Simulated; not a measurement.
**Pt2W: how the settings move a single-point run**

Question: which choices in the input matter for Pt2W?

Method: reference: DFT, PBE, PAW with the program's default frozen-core files, scalar-relativistic.

5 further runs of the same task are left out: 5 that didn't finish.

## (1) The system as given

The structure is orthorhombic, space group Immm (No. 71). Conventional cell: a = 2.794 Å, b = 3.978 Å, c = 8.354 Å, α = 90.00°, β = 90.00°, γ = 90.00°. Around Pt (site symmetry mm2) lie 7 Pt at 2.72 to 2.83 Å and 5 W at 2.79 to 2.81 Å. W (site symmetry mmm) is surrounded by 10 Pt at 2.79 to 2.81 Å and 2 W at 2.79 Å.

Coordinates:

```
Pt W
1.0
    -1.39721    1.98881    4.17685
     1.39721   -1.98881    4.17685
     1.39721    1.98881   -4.17685
Pt W
2 1
Direct
  0.66307 0.66307 0.00000
  0.33693 0.33693 0.00000
  0.00000 0.00000 0.00000
```

## (2) The reference run

input.yaml

```yaml
crystal:
  lattice:
    - [-1.3972120368, 1.9888053574, 4.176847966]
    - [1.3972120368, -1.9888053574, 4.176847966]
    - [1.3972120368, 1.9888053574, -4.176847966]
  atoms:
    - { symbol: Pt, position: [0.6630668139, 0.6630668139, 0.0] }
    - { symbol: Pt, position: [0.3369331861, 0.3369331861, 0.0] }
    - { symbol: W, position: [0.0, 0.0, 0.0] }
kpoints:
  mp_grid: { grid: [16, 16, 16] }
scf:
  occupations: { method: fermi_dirac, width: 0.05 }
hamiltonian:
  xc: pbe
  pseudopotentials: { kind: paw }
output:
  forces: true
  stress: true
  eigenvalues: true
  efg: { contact_densities: true }
  populations: true
  write_density: true
  write_potential: true
  elf: true
  volumetric_format: npy
```

On the command line:

```console
dft run input.yaml --threads 1 --pin off --max-ram 3072MiB --backend cpu --events-out ev --progress --plain --runs-dir out
```

Excerpt of the output:

```text
[...]
Basis set: ecut = 420 eV, 899 PW (Γ), exchange–correlation on 72×72×72 points (8 copies of the dense FFT grid, shifted against one another)
[...]
k-points: 621 of 4096
[...]
SCF iter   1: F=—  HF=-35431.890940 eV  |F-HF|=—  |Δ(HF+E_count)|=         —  Δρ=5.72e-3  dr2=8.03e-3  ethr=1.77e-3  ⟨swp⟩=5.7  Hψ=66729  notcnv=0
preconditioner: auto → Kerker (q_TF=auto, 2.762 Å⁻¹)  [metal: Δε(μ)=0.001 eV  Ē_g=6.527 eV  σ=0.050 eV  W_gap=0.00  n_scr=18 (ndim 8)  ℏωp=27.8 eV  f_vac=0.000  D(μ)=1.86/eV (n_scr^D=10)]
SCF iter   2: F=—  HF=-35431.893686 eV  |F-HF|=—  |Δ(HF+E_count)|=   2.75e-3  Δρ=3.12e-3  dr2=2.19e-3  ethr=1.61e-5  ⟨swp⟩=1.9  Hψ=29730  notcnv=0
[...]
SCF iter   5: F=—  HF=-35431.894135 eV  |F-HF|=—  |Δ(HF+E_count)|=   1.86e-8  Δρ=1.89e-5  dr2=1.27e-7  ethr=4.77e-9  ⟨swp⟩=1.9  Hψ=24947  notcnv=0
SCF iter   6: F=-35431.894135 eV  HF=-35431.894135 eV  |F-HF|=3.58e-9  |Δ(HF+E_count)|=   2.17e-9  Δρ=4.41e-6  dr2=8.27e-9  ethr=2.00e-10  ⟨swp⟩=8.1  Hψ=106979  notcnv=0
[...]
SCF converged after 6 iterations
Free energy (F): -35431.894135 eV
[...]
E sigma→0 (E₀):  -35431.886603 eV
[...]
Fermi energy:    23.257668 eV
[...]
  P = ⅓ Tr σ = -0.0209 GPa (-0.209 kbar)
[...]
```

Wall time 58 s (1 thread of Arm Neoverse V1, shared host); peak memory 0.85 GiB.

## (3) Changing settings: xc pbesol

input.yaml, as its differences from that of step 2:

```diff
@@ -14,3 +14,3 @@
 hamiltonian:
-  xc: pbe
+  xc: pbesol
   pseudopotentials: { kind: paw }
@@ -22,5 +22 @@
   populations: true
-  write_density: true
-  write_potential: true
-  elf: true
-  volumetric_format: npy
```

On the command line:

```console
dft run input.yaml --threads 1 --pin off --max-ram 3072MiB --backend cpu --events-out ev --progress --plain --runs-dir out
```

The log of the run:

```text
basis.fft_grid_basis auto: the FFT boxes are laid along the combinations [[1, 0, 1], [0, 1, 1], [0, 0, 1]] of the cell's own vectors, 3.978, 2.794 and 4.833 Å long. The dense box has 27×20×36 points. Along the cell's own vectors, as sized, it would have 36×36×36, 2.40 times as many. Of the 8 symmetry operations that the crystal satisfies within crystal.symmetry.tolerance (time reversal apart; of a slab, those that keep its plane) the dense box along the cell's own vectors carries 8, and the one as laid loses 6 of those. basis.fft_grid_basis: typed keeps the cell's own vectors: state it where this run's energies or levels are differenced outside the engine with another run's, or held beside a run that keeps those vectors.
W, Pt: output.efg is read without spin–orbit coupling, which moves field gradients at and beside such atoms by some per cent and up to a factor of two; PAW files take it under magnetization.noncollinear and magnetization.spin_orbit
Engine: dft
Pseudopotentials: kind: paw
Pseudopotential: Pt, paw, valence charge 18, recommended cutoff 420 eV (normal)
Pseudopotential: W, paw, valence charge 14, recommended cutoff 420 eV (normal)
Functional definition: PBEsol
  exchange = pbesol_x
  correlation = pbesol_c
Crystal: 3 atoms, lattice volume = 46.426 Å³
Basis set: ecut = 420 eV, 899 PW (Γ), FFT grids on a1+a3, a2+a3, a3, exchange–correlation on 54×40×72 points (8 copies of the dense FFT grid, shifted against one another)
Bands: 30, of which v1, the nominal top of the filled ones, is band 25 counted from 1 (24 counted from 0)
Symmetry: 8 space group operations
Space group: Immm (ITA 71), of the structure as read, at distance tolerance 3.6e-5 Å
k-points: 621 of 4096
Non-local potential: Pt, projectors of the file, l = 0: 3, l = 1: 2, l = 2: 2, l = 3: 1
Non-local potential: W, projectors of the file, l = 0: 3, l = 1: 2, l = 2: 2, l = 3: 1
PAW form: soft (Blöchl's): semilocal exchange-correlation on the pseudo side does not see the compensation charge
PAW frozen core: Pt, regenerated for the run's functional, and the local potential with it (the file was generated under x = pbe(κ = 0.804, μ = 0.2195149727645171), c = pbe(β = 0.06672455060314922))
PAW frozen core: W, regenerated for the run's functional, and the local potential with it (the file was generated under x = pbe(κ = 0.804, μ = 0.2195149727645171), c = pbe(β = 0.06672455060314922))
PAW one-centre angular grid: Pt, 590 points (default); XC on 64 Gauss nodes
PAW one-centre angular grid: W, 590 points (default); XC on 64 Gauss nodes
Initial density: superposition of atomic densities (neutral atoms: chi_scale 0, normalization atom), corrected by the library's trained network
Initial wavefunctions: pseudopotential atomic-orbital guess
Functional: x = pbesol(κ = 0.804, μ = 0.12345679012345678), c = pbesol(β = 0.046)
SCF iter   1: F=—  HF=-35025.293538 eV  |F-HF|=—  |Δ(HF+E_count)|=         —  Δρ=9.69e-3  dr2=4.86e-2  ethr=1.77e-3  ⟨swp⟩=5.7  Hψ=67010  notcnv=0
preconditioner: auto → Kerker (q_TF=auto, 2.762 Å⁻¹)  [metal: Δε(μ)=0.007 eV  Ē_g=6.519 eV  σ=0.050 eV  W_gap=0.03  n_scr=18 (ndim 8)  ℏωp=27.8 eV  f_vac=0.000  D(μ)=1.86/eV (n_scr^D=10)]
SCF iter   2: F=—  HF=-35025.289448 eV  |F-HF|=—  |Δ(HF+E_count)|=   4.09e-3  Δρ=4.68e-3  dr2=1.07e-2  ethr=9.72e-5  ⟨swp⟩=1.1  Hψ=23903  notcnv=0
SCF iter   3: F=—  HF=-35025.288096 eV  |F-HF|=—  |Δ(HF+E_count)|=   1.35e-3  Δρ=7.42e-4  dr2=1.65e-4  ethr=2.14e-5  ⟨swp⟩=2.5  Hψ=25706  notcnv=0
SCF iter   4: F=—  HF=-35025.288082 eV  |F-HF|=—  |Δ(HF+E_count)|=   1.37e-5  Δρ=1.07e-4  dr2=4.89e-6  ethr=3.29e-7  ⟨swp⟩=2.2  Hψ=30579  notcnv=0
SCF iter   5: F=—  HF=-35025.288081 eV  |F-HF|=—  |Δ(HF+E_count)|=   4.23e-7  Δρ=2.84e-5  dr2=2.91e-7  ethr=9.77e-9  ⟨swp⟩=1.2  Hψ=20132  notcnv=0
SCF iter   6: F=-35025.288081 eV  HF=-35025.288081 eV  |F-HF|=1.40e-8  |Δ(HF+E_count)|=   5.30e-8  Δρ=6.54e-6  dr2=2.31e-8  ethr=2.00e-10  ⟨swp⟩=4.5  Hψ=62880  notcnv=0
SCF 1 converged in 6 iterations: F = -35025.288081 eV  dr2 = 2.31e-8
SCF converged after 6 iterations
Free energy (F): -35025.288081 eV
Harris-Foulkes:  -35025.288081 eV  (|F-HF|=1.40e-8)
Internal energy: -35025.273094 eV  (E = F + TS)
E sigma→0 (E₀):  -35025.280588 eV
Entropy (-TS):   -0.014987 eV (-4.996 meV/atom)
Fermi energy:    23.073700 eV
--- Per-component energies (eV) ---
  E_band       = -366.918623
  E_kinetic    = 1723.345025
  E_local      = -3663.294603  (includes V_loc(G=0)·N_el)
  E_nonlocal   = 405.891975
  E_hartree    = 1359.756678
  E_xc         = -786.210600
  E_vxc        = -843.904974  (∫ρ·V_xc dr)
  E_paw        = -27067.752627  (= ΣΔE_a)
  E_vpaw       = -708.463461  (= ΣTr[D̂ρ^β])
  E_aug_tail   = 0.000313  (compensation charges beyond the density's cutoff)
  E_ewald      = -6997.805011
  E_core_change = 0.795755  (= ΣΔE_core)
  E_smearing   = -0.014987  (= −TS)
  E_closure    = 0.000000  (closes the sum)
  Σ components = -35025.288081   (vs F -35025.288081, Δ=0.00e0)
--- Forces (eV/Å), atoms counted from 1 ---
  atom   1  Pt     0.00000000     0.00000000    -0.03597522
  atom   2  Pt     0.00000000     0.00000000     0.03597522
  atom   3  W      0.00000000     0.00000000    -0.00000000
  max |Σ_I F_I| component: 6.94e-18 eV/Å
--- Stress (GPa, compression-positive) ---
       -9.875271       0.000000       0.000000
        0.000000      -9.871801       0.000000
        0.000000       0.000000      -9.920811
  P = ⅓ Tr σ = -9.8893 GPa (-98.893 kbar)
--- PAW observables at the nuclei: V_zz in 10²¹ V/m², potentials from the cell's mean, atoms counted from 1 ---
  atom   1  Pt V_zz =    -1.386479   η = 0.1640   by run symmetry: allowed
            electrostatic potential = -16128.814166 V   contact ρ = 12069404.849679 e/Å³
  atom   2  Pt V_zz =    -1.386479   η = 0.1640   by run symmetry: allowed
            electrostatic potential = -16128.814166 V   contact ρ = 12069404.849679 e/Å³
  atom   3  W  V_zz =    +6.110152   η = 0.8403   by run symmetry: allowed
            electrostatic potential = -14820.529910 V   contact ρ = 8810924.354630 e/Å³
--- Band table (eV; the first three rows and the last of 621) ---
  k-point 0: bands = ["-75.9379", "-75.9144", "-51.5209", "-30.2616", "-30.2007", "-30.0416", "-30.0347", "-29.9591", "-29.9031", "-15.7913", "-15.7392", "-15.2505", "12.6739", "16.9278", "17.4705", "17.9744", "18.2507", "18.8604", "18.9884", "19.3386", "20.0248", "20.6058", "20.9087", "21.0047", "21.7779", "22.3126", "24.4737", "25.5548", "26.9272", "29.0336"]
  k-point 1: bands = ["-75.9372", "-75.9143", "-51.5192", "-30.2608", "-30.1981", "-30.0430", "-30.0356", "-29.9648", "-29.9130", "-15.7881", "-15.7372", "-15.2793", "12.8356", "17.0241", "17.5531", "17.9595", "18.1671", "18.8483", "18.8743", "19.3222", "20.0802", "20.5522", "20.6539", "20.9159", "22.2099", "22.3457", "24.3221", "25.5385", "27.2902", "29.1955"]
  k-point 2: bands = ["-75.9352", "-75.9141", "-51.5143", "-30.2581", "-30.1906", "-30.0477", "-30.0404", "-29.9789", "-29.9404", "-15.7791", "-15.7314", "-15.3607", "13.2997", "17.2928", "17.7345", "17.8841", "17.9157", "18.7518", "18.7866", "19.2074", "20.0865", "20.1728", "20.8685", "20.9296", "22.4411", "22.6638", "24.0356", "25.4031", "28.2149", "29.6884"]
  k-point 620: bands = ["-75.9307", "-75.9216", "-51.5212", "-30.2181", "-30.1854", "-30.1091", "-30.0241", "-29.9724", "-29.8898", "-15.8006", "-15.7367", "-15.2496", "15.2250", "15.3863", "15.8721", "16.4133", "17.8922", "19.0983", "19.1485", "19.9226", "20.0164", "20.8608", "21.1135", "21.2511", "22.0964", "24.6117", "24.8423", "24.8713", "25.3432", "25.8730"]
--- Löwdin populations: 3 sites ---
  site symbol       q [e]
     0     Pt     17.8235
     1     Pt     17.8235
     2      W     13.8451
  spilling = 0.010159 (of n_electrons = 50.000000)
```

It took 45 s on 1 thread of Arm Neoverse V1, shared host; peak memory 0.84 GiB.

Total energies don't compare across a change of functional; the pressure goes from 0.0 to -9.9 GPa and the largest force goes from 0.00 to 0.04 eV/Å. At this fixed cell a lower pressure means that this functional prefers a smaller volume than the reference.

## (4) Side by side

```tsv
run	ending	energy change	pressure (GPa)	gap (eV)	force (eV/Å)	cycles	time
reference	converged	-	0.0	0.00	0.00	6	58 s
1: xc pbesol	converged	not comparable	-9.9	0.00	0.04	6	45 s
```

Times don't compare one to one where runs were asked for different outputs or read a saved state (see the inputs); cycles may leave out searches for a lower state.

Residual by cycle in the longest SCF loop of each run; runs are numbered as in the table. The quantity is the density residual dr2, in eV.

```tsv
cycle	reference	run 1
1	0.00803	0.0486
2	0.00219	0.0107
3	4.8e-5	1.6e-4
4	2.4e-6	4.9e-6
5	1.3e-7	2.9e-7
6	8.3e-9	2.3e-8
```

**Reading.** Total energies don't compare across a change of functional; the pressure goes from 0.0 to -9.9 GPa and the largest force goes from 0.00 to 0.04 eV/Å. At this fixed cell a lower pressure means that this functional prefers a smaller volume than the reference.
